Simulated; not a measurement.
# Li2GaOsC6N6: a trial structure relaxed, part 3 of 3

The task: take a trial cell of Li2GaOsC6N6 to zero force and stress.

DFT PBE, scalar-relativistic, plane waves, PAW. Earlier steps stand in the parts before.

## Step 4: Final relaxation

The end of the coarse run is made exact in the group found at a tolerance of 0.06 Å and reduced to its primitive cell. The moments had died out, so spin is switched off.

input.yaml reads:

```yaml
crystal:
  lattice:
    - [0.0, 5.2268812201, 5.2268812201]
    - [5.2268812201, 0.0, 5.2268812201]
    - [5.2268812201, 5.2268812201, 0.0]
  atoms:
    - { symbol: Li, position: [0.25, 0.25, 0.25] }
    - { symbol: Li, position: [0.75, 0.75, 0.75] }
    - { symbol: Ga, position: [0.5, 0.5, 0.5] }
    - { symbol: Os, position: [0.0, 0.0, 0.0] }
    - { symbol: C, position: [0.8068926712, 0.1931073288, 0.1931073288] }
    - { symbol: C, position: [0.1931073288, 0.8068926712, 0.1931073288] }
    - { symbol: C, position: [0.1931073288, 0.1931073288, 0.8068926712] }
    - { symbol: C, position: [0.1931073288, 0.8068926712, 0.8068926712] }
    - { symbol: C, position: [0.8068926712, 0.1931073288, 0.8068926712] }
    - { symbol: C, position: [0.8068926712, 0.8068926712, 0.1931073288] }
    - { symbol: "N", position: [0.6945337277, 0.3054662723, 0.3054662723] }
    - { symbol: "N", position: [0.3054662723, 0.6945337277, 0.3054662723] }
    - { symbol: "N", position: [0.3054662723, 0.3054662723, 0.6945337277] }
    - { symbol: "N", position: [0.3054662723, 0.6945337277, 0.6945337277] }
    - { symbol: "N", position: [0.6945337277, 0.3054662723, 0.6945337277] }
    - { symbol: "N", position: [0.6945337277, 0.6945337277, 0.3054662723] }
basis:
  ecutwfc: 420
kpoints:
  mp_grid: { grid: [6, 6, 6] }
hamiltonian:
  xc: pbe
scf:
  occupations: { method: gaussian, width: 0.1 }
output:
  forces: true
  stress: true
  eigenvalues: true
relax:
  adjacent_minimum: "off"
  f_tol: 0.01
  max_steps: 80
  cell: { stress_tol: 0.05 }
```

Command:

```console
$ dft run input.yaml --threads 1 --pin off --max-ram 2560MiB --backend cpu --events-out ev --progress --plain --runs-dir out
```

What it wrote:

```text
Warning: RAYON_NUM_THREADS=1 ignored (pool sized by the plan → 1); use --threads N
Engine: dft, x86_64-unknown-linux-gnu
Pseudopotentials: kind: paw
Pseudopotential: Li, paw, valence charge 3, recommended cutoff 420 eV (normal), Li.paw
Pseudopotential: Ga, paw, valence charge 13, recommended cutoff 420 eV (normal), Ga.paw
Pseudopotential: Os, paw, valence charge 16, recommended cutoff 420 eV (normal), Os.paw
Pseudopotential: C, paw, valence charge 4, recommended cutoff 420 eV (normal), C.paw
Pseudopotential: N, paw, valence charge 5, recommended cutoff 420 eV (normal), N.paw
Functional definition: PBE
  parameter kappa = 0.804
  parameter beta = 0.06672455060314922
  exchange = pbe_x(kappa = kappa, mu = beta*pi^2/3)
  correlation = pbe_c(beta = beta)
Crystal: 16 atoms, lattice volume = 285.600 Å³
Basis set: ecut = 420 eV, 5601 PW (Γ), exchange–correlation on 100×100×100 points (8 copies of the dense FFT grid, shifted against one another)
Bands: 61, of which v1, the nominal top of the filled ones, is band 45 counted from 1 (44 counted from 0)
Symmetry: 48 space group operations
Space group: Fm-3m (ITA 225), of the structure as read, at distance tolerance 6.6e-5 Å
k-points: 16 of 216
Non-local potential: Li, projectors of the file, l = 0: 3, l = 1: 2, l = 2: 1
Non-local potential: Ga, projectors of the file, l = 0: 2, l = 1: 2, l = 2: 3, l = 3: 1
Non-local potential: Os, projectors of the file, l = 0: 3, l = 1: 2, l = 2: 2, l = 3: 1
Non-local potential: C, projectors of the file, l = 0: 2, l = 1: 2, l = 2: 1
Non-local potential: N, projectors of the file, l = 0: 2, l = 1: 2, l = 2: 1
PAW form: soft (Blöchl's): semilocal exchange-correlation on the pseudo side does not see the compensation charge
PAW one-centre angular grid: Li, 110 points (default); XC on 64 Gauss nodes
PAW one-centre angular grid: Ga, 590 points (default); XC on 64 Gauss nodes
PAW one-centre angular grid: Os, 590 points (default); XC on 64 Gauss nodes
PAW one-centre angular grid: C, 110 points (default); XC on 64 Gauss nodes
PAW one-centre angular grid: N, 110 points (default); XC on 64 Gauss nodes
Initial density: superposition of atomic densities (neutral atoms: chi_scale 0, normalization atom), corrected by the library's trained network
Initial wavefunctions: pseudopotential atomic-orbital guess
Functional: x = pbe(κ = 0.804, μ = 0.2195149727645171), c = pbe(β = 0.06672455060314922)
SCF iter   1: F=—  HF=-19383.581119 eV  |F-HF|=—  |Δ(HF+E_count)|=         —  Δρ=6.66e-3  dr2=3.58e-1  ethr=1.77e-3  ⟨swp⟩=7.0  Hψ=4416  notcnv=0
preconditioner: auto → LDOS  [metal: Δε(μ)=0.079 eV  Ē_g=12.389 eV  σ=0.100 eV  W_gap=0.42  n_scr=58 (ndim 8)  ℏωp=19.3 eV  f_vac=0.300  D(μ)=3.07/eV (n_scr^D=14)  β→1.0]
SCF iter   2: F=—  HF=-19383.600895 eV  |F-HF|=—  |Δ(HF+E_count)|=   1.98e-2  Δρ=8.02e-3  dr2=4.16e-1  ethr=4.02e-4  ⟨swp⟩=2.0  Hψ=1920  notcnv=0  defer=144
SCF iter   3: F=—  HF=-19383.609053 eV  |F-HF|=—  |Δ(HF+E_count)|=   8.16e-3  Δρ=7.85e-3  dr2=4.32e-1  ethr=4.02e-4  ⟨swp⟩=2.0  Hψ=1616  notcnv=0  defer=144
SCF iter   4: F=—  HF=-19383.543645 eV  |F-HF|=—  |Δ(HF+E_count)|=   6.54e-2  Δρ=1.67e-3  dr2=2.04e-2  ethr=4.02e-4  ⟨swp⟩=2.0  Hψ=1352  notcnv=0  defer=152
SCF iter   5: F=—  HF=-19383.547589 eV  |F-HF|=—  |Δ(HF+E_count)|=   3.94e-3  Δρ=1.44e-3  dr2=8.88e-3  ethr=2.29e-5  ⟨swp⟩=2.0  Hψ=1399  notcnv=0  defer=152
SCF iter   6: F=—  HF=-19383.547084 eV  |F-HF|=—  |Δ(HF+E_count)|=   5.04e-4  Δρ=3.82e-4  dr2=5.41e-4  ethr=9.98e-6  ⟨swp⟩=2.0  Hψ=1212  notcnv=0  defer=152
SCF iter   7: F=—  HF=-19383.547871 eV  |F-HF|=—  |Δ(HF+E_count)|=   7.87e-4  Δρ=9.96e-5  dr2=3.73e-5  ethr=6.08e-7  ⟨swp⟩=2.0  Hψ=1261  notcnv=0  defer=152
SCF iter   8: F=—  HF=-19383.547836 eV  |F-HF|=—  |Δ(HF+E_count)|=   3.45e-5  Δρ=3.68e-5  dr2=2.81e-6  ethr=4.19e-8  ⟨swp⟩=2.0  Hψ=1406  notcnv=0  defer=152
SCF iter   9: F=—  HF=-19383.547840 eV  |F-HF|=—  |Δ(HF+E_count)|=   3.77e-6  Δρ=1.40e-5  dr2=6.77e-7  ethr=3.16e-9  ⟨swp⟩=2.0  Hψ=1357  notcnv=0  defer=152
SCF iter  10: F=-19383.547841 eV  HF=-19383.547841 eV  |F-HF|=2.37e-7  |Δ(HF+E_count)|=   6.07e-7  Δρ=4.11e-6  dr2=4.94e-8  ethr=1.12e-10  ⟨swp⟩=9.2  Hψ=5121  notcnv=0
SCF 1 converged in 10 iterations: F = -19383.547841 eV  dr2 = 4.94e-8
relax step   1: F+E_penalty+E_count = -19383.54784105 eV  Δ(F+E_penalty+E_count) = +0.000e0 eV  max|allowed force component| = 1.371e-2 eV/Å  Δτ_max = 0.0000 Å  P = +0.026 GPa  Ω = 285.600 Å³  (10 SCF iters, dr2 threshold 1.00e-7 eV, accepted)
Crystal: 16 atoms, lattice volume = 285.704 Å³
Initial density: handed on by an earlier stage of this run
Initial wavefunctions: those handed on with the density
iter 1 solved again at ethr=5.50e-9 eV; its pass at ethr=3.10e-3 eV (dr2=4.89e-6 eV) is discarded
SCF iter   1: F=—  HF=-19383.547651 eV  |F-HF|=—  |Δ(HF+E_count)|=         —  Δρ=3.73e-5  dr2=4.20e-6  ethr=5.50e-9  ⟨swp⟩=2.1  Hψ=4088  notcnv=0
preconditioner: auto → LDOS  [metal: Δε(μ)=0.046 eV  Ē_g=12.508 eV  σ=0.100 eV  W_gap=0.26  n_scr=58 (ndim 8)  ℏωp=19.3 eV  f_vac=0.257  D(μ)=3.25/eV (n_scr^D=14)  β→1.0]
SCF iter   2: F=—  HF=-19383.547654 eV  |F-HF|=—  |Δ(HF+E_count)|=   2.97e-6  Δρ=3.10e-5  dr2=3.48e-6  ethr=4.72e-9  ⟨swp⟩=2.0  Hψ=1595  notcnv=0
SCF iter   3: F=—  HF=-19383.547654 eV  |F-HF|=—  |Δ(HF+E_count)|=   4.91e-7  Δρ=1.73e-5  dr2=1.52e-6  ethr=3.92e-9  ⟨swp⟩=2.0  Hψ=1586  notcnv=0
SCF iter   4: F=—  HF=-19383.547653 eV  |F-HF|=—  |Δ(HF+E_count)|=   1.95e-7  Δρ=6.34e-6  dr2=1.76e-7  ethr=1.70e-9  ⟨swp⟩=2.0  Hψ=1068  notcnv=0
SCF iter   5: F=—  HF=-19383.547653 eV  |F-HF|=—  |Δ(HF+E_count)|=   4.25e-8  Δρ=1.93e-6  dr2=2.88e-8  ethr=1.97e-10  ⟨swp⟩=2.0  Hψ=1483  notcnv=0
SCF iter   6: F=-19383.547653 eV  HF=-19383.547653 eV  |F-HF|=1.72e-9  |Δ(HF+E_count)|=   2.59e-9  Δρ=9.70e-7  dr2=5.25e-9  ethr=1.32e-11  ⟨swp⟩=4.1  Hψ=2935  notcnv=0
SCF 2 converged in 6 iterations: F = -19383.547653 eV  dr2 = 5.25e-9
relax step   2: F+E_penalty+E_count = -19383.54765339 eV  Δ(F+E_penalty+E_count) = +1.877e-4 eV  max|allowed force component| = 3.286e-3 eV/Å  Δτ_max = 0.0002 Å  P = +0.006 GPa  Ω = 285.704 Å³  energy of the carried Pulay correction = -2.078e-4 eV  (6 SCF iters, dr2 threshold 1.18e-8 eV, accepted)
Initial wavefunctions: pseudopotential atomic-orbital guess (no wavefunctions were taken with the density)
iter 1 solved again at ethr=1.20e-7 eV; its pass at ethr=3.10e-3 eV (dr2=1.07e-4 eV) is discarded
SCF iter   1: F=—  HF=-19383.548076 eV  |F-HF|=—  |Δ(HF+E_count)|=         —  Δρ=2.78e-6  dr2=9.39e-9  ethr=1.20e-7  ⟨swp⟩=3.8  Hψ=6877  notcnv=0
eigensolver tolerance schedule: the retry pair's looser diagonalisation over-reported the residual by 11411.63 of it (diagonalisation noise at 0.80 of the residual, at the tolerance the schedule requests for it); recorded, not acted on — ethr = c·dr2/N_el stays at c = 1.0e-1
preconditioner: auto → LDOS  [metal: Δε(μ)=0.046 eV  Ē_g=12.509 eV  σ=0.100 eV  W_gap=0.26  n_scr=58 (ndim 8)  ℏωp=19.3 eV  f_vac=0.257  D(μ)=3.25/eV (n_scr^D=14)  β→1.0]
SCF iter   2: F=—  HF=-19383.547971 eV  |F-HF|=—  |Δ(HF+E_count)|=   1.05e-4  Δρ=2.20e-6  dr2=2.43e-8  ethr=1.06e-11  ⟨swp⟩=3.7  Hψ=2197  notcnv=0
SCF iter   3: F=—  HF=-19383.547971 eV  |F-HF|=—  |Δ(HF+E_count)|=   1.16e-9  Δρ=2.00e-6  dr2=2.37e-8  ethr=1.06e-11  ⟨swp⟩=2.4  Hψ=1699  notcnv=0
SCF iter   4: F=—  HF=-19383.547971 eV  |F-HF|=—  |Δ(HF+E_count)|=   3.55e-9  Δρ=7.37e-7  dr2=2.41e-9  ethr=1.06e-11  ⟨swp⟩=2.0  Hψ=1392  notcnv=0
SCF iter   5: F=—  HF=-19383.547971 eV  |F-HF|=—  |Δ(HF+E_count)|=  4.00e-10  Δρ=2.72e-7  dr2=4.79e-10  ethr=2.71e-12  ⟨swp⟩=2.0  Hψ=1443  notcnv=0
SCF iter   6: F=-19383.547971 eV  HF=-19383.547971 eV  |F-HF|=1.09e-11  |Δ(HF+E_count)|=  4.00e-11  Δρ=1.08e-7  dr2=7.60e-11  ethr=1.00e-12  ⟨swp⟩=4.4  Hψ=3703  notcnv=0
SCF 3 converged in 6 iterations: F = -19383.547971 eV  dr2 = 7.60e-11
relax step   3: F+E_penalty+E_count = -19383.54797081 eV  Δ(F+E_penalty+E_count) = -3.174e-4 eV  max|allowed force component| = 3.296e-3 eV/Å  Δτ_max = 0.0000 Å  P = +0.007 GPa  Ω = 285.704 Å³  stress off target by 6.93e-3 GPa  SCF on the basis re-selected at this cell (its energy is not comparable with the rows above)  (6 SCF iters)
basis re-selected at this cell: Δ(F+E_penalty+E_count) = -3.174e-4 eV, ΔP = +0.001 GPa vs the last step (what re-selecting the basis moved, of the pressure what is left beyond the Pulay correction that the steps carried, after the strain that the cell walked since its last selection, with what the two solves' SCF thresholds leave and, on support functions, any second-order correction that the steps lacked; it is no measure of the basis error at this ecutwfc). This SCF's stress stands 6.93e-3 GPa from its target on what of the cell is left free (relax.cell.stress_tol is 5.00e-2 GPa) and its largest allowed force component is 3.30e-3 eV/Å (relax.f_tol is 1.00e-2 eV/Å): within both
SCF converged after 6 iterations
Free energy (F): -19383.547971 eV
Harris-Foulkes:  -19383.547971 eV  (|F-HF|=1.09e-11)
Internal energy: -19383.531720 eV  (E = F + TS)
E sigma→0 (E₀):  -19383.539846 eV
Entropy (-TS):   -0.016250 eV (-1.016 meV/atom)
Fermi energy:    5.048295 eV
--- Per-component energies (eV) ---
  E_band       = -1039.175017
  E_kinetic    = 2004.395531
  E_local      = -9862.648515  (includes V_loc(G=0)·N_el)
  E_nonlocal   = 817.894445
  E_hartree    = 3988.526452
  E_xc         = -983.350054
  E_vxc        = -1154.016677  (∫ρ·V_xc dr)
  E_paw        = -12414.479175  (= ΣΔE_a)
  E_vpaw       = -821.853737  (= ΣTr[D̂ρ^β])
  E_aug_tail   = 0.000393  (compensation charges beyond the density's cutoff)
  E_ewald      = -2933.870798
  E_smearing   = -0.016250  (= −TS)
  E_closure    = -0.000000  (closes the sum)
  Σ components = -19383.547971   (vs F -19383.547971, Δ=0.00e0)
--- Forces (eV/Å), atoms counted from 1 ---
  atom   1  Li     0.00000000     0.00000000     0.00000000
  atom   2  Li     0.00000000    -0.00000000    -0.00000000
  atom   3  Ga     0.00000000    -0.00000000    -0.00000000
  atom   4  Os     0.00000000    -0.00000000    -0.00000000
  atom   5  C      0.00046551    -0.00000000    -0.00000000
  atom   6  C     -0.00000000     0.00046551    -0.00000000
  atom   7  C     -0.00000000    -0.00000000     0.00046551
  atom   8  C     -0.00046551     0.00000000     0.00000000
  atom   9  C      0.00000000    -0.00046551    -0.00000000
  atom  10  C      0.00000000     0.00000000    -0.00046551
  atom  11  N     -0.00329629     0.00000000    -0.00000000
  atom  12  N     -0.00000000    -0.00329629     0.00000000
  atom  13  N     -0.00000000    -0.00000000    -0.00329629
  atom  14  N      0.00329629    -0.00000000     0.00000000
  atom  15  N      0.00000000     0.00329629     0.00000000
  atom  16  N      0.00000000     0.00000000     0.00329629
  max |Σ_I F_I| component: 2.52e-17 eV/Å
--- Stress (GPa, compression-positive) ---
        0.006928      -0.000000      -0.000000
       -0.000000       0.006928      -0.000000
       -0.000000      -0.000000       0.006928
  P = ⅓ Tr σ = 0.0069 GPa (0.069 kbar)
--- Band table (eV; the first three rows and the last of 16) ---
  k-point 0: bands = ["-83.1268", "-45.2945", "-45.2945", "-42.6310", "-42.6310", "-42.6310", "-15.7233", "-15.3962", "-15.3962", "-15.3962", "-15.3585", "-15.3585", "-12.3049", "-12.3049", "-12.1214", "-12.1214", "-12.1214", "-8.1940", "-5.7046", "-5.3333", "-5.3333", "-5.3333", "-5.1438", "-5.1438", "-2.8772", "-2.8772", "-2.8772", "-2.0951", "-2.0951", "-2.0936", "-2.0936", "-2.0936", "-1.3893", "-1.3893", "-1.3893", "-1.3553", "-1.3553", "-1.3553", "-0.8216", "-0.8216", "-0.8216", "0.9259", "0.9259", "0.9259", "4.2715", "5.5522", "6.0573", "6.0573", "6.0573", "6.8411", "6.8411", "6.8411", "6.9702", "6.9702", "6.9702", "7.5347", "7.9805", "7.9805", "7.9805", "8.0168", "8.0168"]
  k-point 1: bands = ["-83.1268", "-45.2945", "-45.2945", "-42.6310", "-42.6310", "-42.6310", "-15.7088", "-15.4134", "-15.3940", "-15.3940", "-15.3608", "-15.3608", "-12.3051", "-12.3051", "-12.1214", "-12.1214", "-12.1214", "-8.1209", "-6.1415", "-5.5127", "-5.5127", "-4.8963", "-4.8618", "-4.8618", "-2.8791", "-2.8489", "-2.8489", "-2.5965", "-2.5965", "-2.1808", "-1.8354", "-1.8354", "-1.4775", "-1.4775", "-1.3958", "-1.3555", "-1.2367", "-1.2367", "-0.8641", "-0.7909", "-0.7909", "1.0024", "1.0275", "1.0275", "4.4047", "5.5787", "5.9158", "6.0764", "6.0764", "6.6876", "6.6876", "6.9672", "7.0609", "7.1054", "7.1054", "7.5593", "7.7740", "7.8087", "7.8087", "8.0058", "8.0058"]
  k-point 2: bands = ["-83.1268", "-45.2945", "-45.2945", "-42.6310", "-42.6310", "-42.6310", "-15.6732", "-15.4541", "-15.3882", "-15.3882", "-15.3669", "-15.3669", "-12.3055", "-12.3055", "-12.1214", "-12.1214", "-12.1214", "-7.9337", "-6.6417", "-5.6619", "-5.6619", "-4.4091", "-4.4091", "-4.4058", "-3.2724", "-3.2724", "-2.8984", "-2.6402", "-2.6402", "-2.3736", "-1.9160", "-1.9160", "-1.5401", "-1.5401", "-1.4637", "-1.2611", "-1.1584", "-1.1584", "-0.9757", "-0.6482", "-0.6482", "1.1468", "1.2178", "1.2178", "4.7536", "5.4594", "5.8540", "6.0209", "6.0209", "6.7352", "6.7352", "7.1549", "7.1820", "7.1820", "7.2646", "7.2876", "7.4955", "7.4955", "7.6762", "7.9592", "7.9592"]
  k-point 15: bands = ["-83.1268", "-45.2945", "-45.2945", "-42.6310", "-42.6310", "-42.6310", "-15.6421", "-15.4580", "-15.3999", "-15.3988", "-15.3799", "-15.3622", "-12.3139", "-12.3053", "-12.1214", "-12.1213", "-12.1213", "-7.8434", "-6.6631", "-5.4922", "-5.2528", "-5.2216", "-4.8580", "-4.2205", "-3.1783", "-2.8880", "-2.8761", "-2.5081", "-2.3968", "-2.3562", "-2.0735", "-1.8979", "-1.7343", "-1.7242", "-1.5698", "-1.4314", "-1.2840", "-1.0500", "-0.8122", "-0.7347", "-0.6859", "1.1111", "1.4362", "1.5886", "5.3672", "5.5634", "6.0706", "6.1455", "6.2836", "6.3677", "6.5192", "6.5198", "6.6961", "7.0182", "7.0785", "7.1178", "7.1569", "7.3895", "7.6557", "7.8260", "7.8840"]
--- Relaxed structure (2 steps of the walk, 2 accepted, 1 SCFs on fresh bases) ---
  F+E_penalty+E_count = -19383.54797081 eV   max|allowed force component| = 3.296e-3 eV/Å   (the final SCF, on the basis selected at the relaxed cell)
  cell:  # Å, volume = 285.7045 Å³
    - [1.5923037602798722e-35, 5.227519665058846, 5.227519665058846]
    - [5.227519665058846, -1.2738430082238968e-35, 5.227519665058846]
    - [5.227519665058846, 5.227519665058846, 3.184607520559743e-36]
  atoms:
    - { symbol: Li, position: [0.24999999999999997, 0.24999999999999997, 0.24999999999999997] }
    - { symbol: Li, position: [0.75, 0.75, 0.75] }
    - { symbol: Ga, position: [0.49999999999999994, 0.49999999999999994, 0.49999999999999994] }
    - { symbol: Os, position: [-6.482128914634774e-22, -3.2410644573174857e-22, 3.2410644573173437e-22] }
    - { symbol: C, position: [0.8068893875396281, 0.1931106124603717, 0.1931106124603717] }
    - { symbol: C, position: [0.1931106124603717, 0.8068893875396281, 0.1931106124603717] }
    - { symbol: C, position: [0.1931106124603717, 0.1931106124603717, 0.8068893875396281] }
    - { symbol: C, position: [0.19311061246037164, 0.8068893875396282, 0.8068893875396281] }
    - { symbol: C, position: [0.8068893875396282, 0.19311061246037164, 0.8068893875396281] }
    - { symbol: C, position: [0.8068893875396282, 0.8068893875396282, 0.19311061246037164] }
    - { symbol: N, position: [0.6945495290654866, 0.30545047093451333, 0.30545047093451333] }
    - { symbol: N, position: [0.30545047093451333, 0.6945495290654866, 0.30545047093451333] }
    - { symbol: N, position: [0.30545047093451333, 0.30545047093451333, 0.6945495290654866] }
    - { symbol: N, position: [0.3054504709345133, 0.6945495290654866, 0.6945495290654866] }
    - { symbol: N, position: [0.6945495290654866, 0.3054504709345133, 0.6945495290654866] }
    - { symbol: N, position: [0.6945495290654866, 0.6945495290654866, 0.3054504709345133] }
```

Wall time 41 s (1 thread of AMD EPYC 7R13 (Zen 3), shared host); peak memory 0.7 GiB.

Step by step:

| step | E - E(step 1) (eV/cell) | largest force component (eV/Å) | pressure (GPa) | volume (Å³) |
| --- | --- | --- | --- | --- |
| 1 | 0.0000 | 0.0137 | 0.03 | 285.60 |
| 2 | 0.0002 | 0.0033 | 0.01 | 285.70 |
| 3 | -0.0001 | 0.0033 | 0.01 | 285.70 |

Step 1 is the start. Step 3 repeats the geometry before it on a plane-wave basis chosen anew for that cell, so its energy need not be comparable with the rows above.

|  | before | after | change |
| --- | --- | --- | --- |
| a (Å) | 7.392 | 7.393 | 0.0 % |
| b (Å) | 7.392 | 7.393 | 0.0 % |
| c (Å) | 7.392 | 7.393 | 0.0 % |
| volume (Å³/atom) | 17.85 | 17.86 | 0.0 % |
| shortest distance (Å) | 1.175 | 1.175 | 0.0 % |
| space group (0.01 Å) | Fm-3m | Fm-3m | same |

Forces and stress were held to the start's 48 operations: a distortion of lower symmetry was not tested.

## Step 5: A run with other settings

input.yaml reads:

```yaml
crystal:
  lattice:
    - [0.0, 5.2275196651, 5.2275196651]
    - [5.2275196651, 0.0, 5.2275196651]
    - [5.2275196651, 5.2275196651, 0.0]
  atoms:
    - { symbol: Li, position: [0.25, 0.25, 0.25] }
    - { symbol: Li, position: [0.75, 0.75, 0.75] }
    - { symbol: Ga, position: [0.5, 0.5, 0.5] }
    - { symbol: Os, position: [0.0, 0.0, 0.0] }
    - { symbol: C, position: [0.8068893875, 0.1931106125, 0.1931106125] }
    - { symbol: C, position: [0.1931106125, 0.8068893875, 0.1931106125] }
    - { symbol: C, position: [0.1931106125, 0.1931106125, 0.8068893875] }
    - { symbol: C, position: [0.1931106125, 0.8068893875, 0.8068893875] }
    - { symbol: C, position: [0.8068893875, 0.1931106125, 0.8068893875] }
    - { symbol: C, position: [0.8068893875, 0.8068893875, 0.1931106125] }
    - { symbol: "N", position: [0.6945495291, 0.3054504709, 0.3054504709] }
    - { symbol: "N", position: [0.3054504709, 0.6945495291, 0.3054504709] }
    - { symbol: "N", position: [0.3054504709, 0.3054504709, 0.6945495291] }
    - { symbol: "N", position: [0.3054504709, 0.6945495291, 0.6945495291] }
    - { symbol: "N", position: [0.6945495291, 0.3054504709, 0.6945495291] }
    - { symbol: "N", position: [0.6945495291, 0.6945495291, 0.3054504709] }
basis:
  ecutwfc: 420
kpoints:
  mp_grid: { grid: [6, 6, 6] }
hamiltonian:
  xc: pbe
scf:
  occupations: { method: gaussian, width: 0.1 }
  max_iter: 50
output:
  forces: true
  eigenvalues: true
  stress: true
total_charge: -4
```

Command:

```console
$ dft run input.yaml --threads 1 --pin off --max-ram 2560MiB --backend cpu --events-out ev --progress --plain --runs-dir out
```

What it wrote, cut to the lines that bear on the results:

```text
Warning: RAYON_NUM_THREADS=1 ignored (pool sized by the plan → 1); use --threads N
[...]
[... 5 set-up lines as earlier in the session ...]
[...]
  atom   5  C     -0.87822088    -0.00000000     0.00000000
  atom   6  C      0.00000000    -0.87822088     0.00000000
  atom   7  C     -0.00000000     0.00000000    -0.87822088
  atom   8  C      0.87822088     0.00000000     0.00000000
[...]
--- Stress (GPa, compression-positive) ---
       -0.496953      -0.000000      -0.000000
        0.000000      -0.496953      -0.000000
        0.000000       0.000000      -0.496953
  P = ⅓ Tr σ = -0.4970 GPa (-4.970 kbar)
--- Band table (eV; the first three rows and the last of 16) ---
[...]
```

Run time: 19 s. Hardware: 1 thread of AMD EPYC 7R13 (Zen 3), shared host; peak memory 0.68 GiB.

## Step 6: Can this result be trusted?

The program finished normally. That alone doesn't make the input a sound one.

In the input, total_charge is -4. The typed charge changes the electron count, so this is no longer the system that was meant.

The way back: delete total_charge (the default then holds).

```tsv
run	ending	energy change	pressure (GPa)	gap (eV)	force (eV/Å)	cycles	time
step 4	converged	-	0.0	0.00	0.00	-	41 s
altered	converged	not comparable	-0.5	0.00	1.34	11	19 s
```

Total energies don't compare across a change of charge; the pressure goes from 0.0 to -0.5 GPa and the largest force goes from 0.00 to 1.34 eV/Å. A charged periodic cell is neutralised by a uniform background, so its energy and pressure also depend on the cell's size.

## Step 7: What came out

This closing draws on all 3 parts. Changes of volume or cell count from the first structure of part 1.

| quantity | value |
| --- | --- |
| symmetry at the end (tolerance 0.05 Å) | space group Fm-3m (No. 225) |
| conventional cell | a = 10.455 Å, b = 10.455 Å, c = 10.455 Å, α = 90.00°, β = 90.00°, γ = 90.00° |
| volume | 17.86 Å³/atom |
| energy over the elements (uncorrected; H, N, O, F and Cl as molecules) | +0.20 eV/atom |
| gap on the mesh | none (metal) |

The space group Fm-3m (No. 225) is kept, and the volume per atom grows by 10.9 % from the first guess. With a positive formation energy it can't be a ground state. No finished test with a distortion of lower symmetry is shown, so the end may be a saddle point. The runs treat Os without spin-orbit coupling. A spin-polarised run here lost its starting moments, which speaks against magnetism, though one start doesn't rule it out. Other magnetic orders were not searched.
